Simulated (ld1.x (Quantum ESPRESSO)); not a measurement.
# A TM potential for Eu, from input to tests

Task: generate the file, and judge it by its errors in other configurations, its logarithmic derivatives, its ghosts and its cutoff.

The numbers are computed with ld1.x (Quantum ESPRESSO) 7.5 (LDA (PZ), scalar-relativistic, spin-unpolarised reference atom).

## Step 1: Settings

The settings as typed:

```json
{"element": "europium (Eu, Z = 63)", "type": "norm-conserving Troullier–Martins (Kleinman–Bylander form)", "frozen core": "[Kr] 4d10", "valence charge": "17", "reference configuration": "4f7 5s2 5p6 5d0 6s1.5 6p0 (charge +0.5)", "partial waves": "5s (bound): rc 1.30 bohr; 5p (bound): rc 2.25 bohr; 5d (bound, empty): rc 2.15 bohr; 4f (bound): rc 0.95 bohr", "occupied shells without a wave": "6s", "local potential": "the f channel", "core correction": "Bessel-smoothed model core, default radius (core density twice the valence density)"}
```

An earlier all-electron run gives the scale for the radii.

All-electron outer shells of the reference configuration (LDA (PZ), scalar-relativistic, ld1.x):

```
shell  level (eV)  outermost node (bohr)  outermost maximum (bohr)
   4p     -260.74                   0.30                      0.55
   4d     -137.68                   0.27                      0.57
   5s      -47.80                   0.67                      1.23
   5p      -26.88                   0.72                      1.41
   6s       -6.20                   1.66                      3.43
   4f       -5.90                      –                      0.59
   5d       -4.42                   0.82                      2.13
   6p       -3.28                   2.00                      4.51
```

## Step 2: The generation run

Contents of Eu.in:

```
 &input
   title='Eu', zed=63., rel=1, dft='PZ', iswitch=3,
   config='[Xe] 4f7 5d0 6s1.5 6p0',
   nld=4, rlderiv=2.45, eminld=-6.0, emaxld=5.0, deld=0.02
 /
 &inputp
   pseudotype=2, tm=.true., lloc=3,
   nlcc=.true., new_core_ps=.true.,
   file_pseudopw='Eu.UPF', file_wfcaegen='ae.wfc', file_wfcncgen='nc.wfc', file_beta='beta', file_chi='chi'
 /
4
5S  1  0   2.00   0.00  1.30  1.30  0.0
5P  2  1   6.00   0.00  2.25  2.25  0.0
5D  3  2   0.00   0.00  2.15  2.15  0.0
4F  4  3   7.00   0.00  0.95  0.95  0.0
 &test
   configts(1)='4f7 5s2 5p6 5d0 6s1.5 6p0'
 /
```

Run with:

```sh
$ ld1.x < Eu.in > Eu.out
```

The output, Eu.out (without the banner and most projector matrices):

```text
     Program LD1 v.7.5
     --------------------------- All-electron run ----------------------------

     Eu
     scalar relativistic calculation

     atomic number is 63.00
     dft =PZ   lsd =0 sic =0 latt =0  beta=0.20 tr2=1.0E-14
     Exchange-correlation= PZ
                           (   1   1   0   0   0   0   0)
     mesh =1261 r(mesh) = 100.16965 a.u. xmin = -7.00 dx = 0.01250
     1 Ry =  13.60569312 eV, c = 137.03599908

     n l     nl                  e(Ry)          e(Ha)          e(eV)
     1 0     1S 1( 2.00)     -3552.0521     -1776.0260    -48328.1304
     2 0     2S 1( 2.00)      -583.5551      -291.7775     -7939.6715
     2 1     2P 1( 6.00)      -520.1752      -260.0876     -7077.3444
     3 0     3S 1( 2.00)      -128.5442       -64.2721     -1748.9326
     3 1     3P 1( 6.00)      -108.8204       -54.4102     -1480.5767
     4 0     4S 1( 2.00)       -25.6558       -12.8279      -349.0646
     4 1     4P 1( 6.00)       -19.1637        -9.5819      -260.7361
     3 2     3D 1(10.00)       -82.3936       -41.1968     -1121.0223
     5 0     5S 1( 2.00)        -3.5136        -1.7568       -47.8052
     5 1     5P 1( 6.00)        -1.9757        -0.9878       -26.8802
     4 2     4D 1(10.00)       -10.1191        -5.0595      -137.6770
     4 3     4F 1( 7.00)        -0.4338        -0.2169        -5.9024
     5 2     5D 1( 0.00)        -0.3247        -0.1623        -4.4172
     6 0     6S 1( 1.50)        -0.4559        -0.2280        -6.2031
     6 1     6P 1( 0.00)        -0.2409        -0.1204        -3.2775

     final scf error:  6.3E-15 reached in  43 iterations

     Etot =  -21673.182616 Ry,  -10836.591308 Ha, -294878.671667 eV

     Ekin =   23215.405834 Ry,   11607.702917 Ha,  315861.687503 eV
     Encl =  -52829.756604 Ry,  -26414.878302 Ha, -718785.456117 eV
     Eh   =    8410.220887 Ry,    4205.110443 Ha,  114426.884483 eV
     Exc  =    -469.052732 Ry,    -234.526366 Ha,   -6381.787536 eV

     normalization and overlap integrals

     s(1S/1S) =  1.000000  <r> =   0.0223  <r2> =    0.0007  r(max) =   0.0142
     s(2S/2S) =  1.000000  <r> =   0.0952  <r2> =    0.0107  r(max) =   0.0806
     s(2P/2P) =  1.000000  <r> =   0.0839  <r2> =    0.0086  r(max) =   0.0652
     s(3S/3S) =  1.000000  <r> =   0.2498  <r2> =    0.0713  r(max) =   0.2304
     s(3P/3P) =  1.000000  <r> =   0.2482  <r2> =    0.0714  r(max) =   0.2247
     s(4S/4S) =  1.000000  <r> =   0.5663  <r2> =    0.3621  r(max) =   0.5256
     s(4P/4P) =  1.000000  <r> =   0.5998  <r2> =    0.4093  r(max) =   0.5526
     s(3D/3D) =  1.000000  <r> =   0.2260  <r2> =    0.0601  r(max) =   0.1839
     s(5S/5S) =  1.000000  <r> =   1.3795  <r2> =    2.1443  r(max) =   1.2298
     s(5P/5P) =  1.000000  <r> =   1.6303  <r2> =    3.0285  r(max) =   1.4111
     s(4D/4D) =  1.000000  <r> =   0.6545  <r2> =    0.4975  r(max) =   0.5737
     s(4F/4F) =  1.000000  <r> =   0.9718  <r2> =    1.3171  r(max) =   0.5882
     s(5D/5D) =  1.000000  <r> =   3.0037  <r2> =   11.0062  r(max) =   2.1316
     s(6S/6S) =  1.000000  <r> =   3.9892  <r2> =   17.9613  r(max) =   3.4276
     s(6P/6P) =  1.000000  <r> =   5.2585  <r2> =   31.2841  r(max) =   4.5126

     ------------------------ End of All-electron run ------------------------

     --------------------- Generating NC pseudopotential ---------------------

      Generating local pot.: lloc=3, matching radius rcloc =   0.9500

      Computing core charge for nlcc:

       r > 0.87 : true rho core
      Core charge pseudized with two Bessel functions
      Integrated core pseudo-charge :  26.97

      Wfc   5S  rcut= 1.293  Using Troullier-Martins method

      Wfc   5P  rcut= 2.241  Using Troullier-Martins method

      Wfc   5D  rcut= 2.132  Using Troullier-Martins method

     ------------------- End of pseudopotential generation -------------------

     [... the all-electron block is printed once more ...]


     Computing logarithmic derivative in   2.46116

       Warning: n=3, l=1 expected 1 nodes, found 2
       Setting wfc to zero for this iteration
       (This warning will only be printed once per wavefunction)

     Computing logarithmic derivative in   2.46116
     Computing the partial wave expansion
     R is outside the sphere for l=    0 j= 0.00
     R is outside the sphere for l=    1 j= 0.00
     R is outside the sphere for l=    2 j= 0.00
       no projector for channel:   3

     ---------------------- Testing the pseudopotential ----------------------

     Eu
     scalar relativistic calculation

     atomic number is 63.00   valence charge is 17.00
     dft =PZ   lsd =0 sic =0 latt =0  beta=0.20 tr2=1.0E-14
     mesh =1261 r(mesh) = 100.16965 xmin = -7.00 dx = 0.01250

     n l     nl             e AE (Ry)        e PS (Ry)    De AE-PS (Ry)
     4 3     4F   1( 7.00)       -0.43382       -0.43368       -0.00014
     1 0     5S   1( 2.00)       -3.51362       -3.51366        0.00004
     2 1     5P   1( 6.00)       -1.97566       -1.97566        0.00000
     3 2     5D   1( 0.00)       -0.32465       -0.32465       -0.00000
     2 0     6S   1( 1.50)       -0.45592       -0.45290       -0.00302
     3 1     6P   1( 0.00)       -0.24089       -0.24089        0.00000

     eps = 9.3E-15  iter = 21

     Etot =  -21673.182616 Ry,  -10836.591308 Ha, -294878.671667 eV
     Etotps =  -280.486297 Ry,    -140.243148 Ha,   -3816.210479 eV

     Ekin =     231.178614 Ry,     115.589307 Ha,    3145.345279 eV
     Encl =    -586.384027 Ry,    -293.192013 Ha,   -7978.161121 eV
     Ehrt =     172.452514 Ry,      86.226257 Ha,    2346.335978 eV
     Ecxc =    -121.781271 Ry,     -60.890635 Ha,   -1656.918600 eV
     (Ecc =     -88.835074 Ry,     -44.417537 Ha,   -1208.662761 eV)
     Epseu=      24.047873 Ry,      12.023937 Ha,     327.187985 eV

     ---------------------- End of pseudopotential test ----------------------
```

Wall time 2.9 s (1 thread, shared host). (Generation and the later configuration tests together.)

All-electron and pseudo partial waves u(r) = r·R(r), from the program's wave files:

```tsv
r (bohr)	4f AE	4f PS
0.113	0.0934	0.0175
0.225	0.4285	0.2039
0.338	0.7614	0.6250
0.450	0.9557	0.9932
0.563	1.0233	1.1056
0.675	1.0097	1.0487
0.788	0.9537	0.9597
0.900	0.8801	0.8801
1.013	0.8006	0.8006
1.125	0.7236	0.7236
1.238	0.6508	0.6508
1.350	0.5848	0.5848
1.463	0.5249	0.5249
1.575	0.4718	0.4718
1.688	0.4241	0.4241
1.800	0.3821	0.3821
1.913	0.3445	0.3445
2.025	0.3115	0.3115
2.138	0.2818	0.2818
2.250	0.2557	0.2557
2.363	0.2322	0.2322
2.475	0.2114	0.2114
2.588	0.1926	0.1926
2.700	0.1760	0.1760
2.813	0.1609	0.1609
2.925	0.1474	0.1474
```

[end of part 1 of 2]
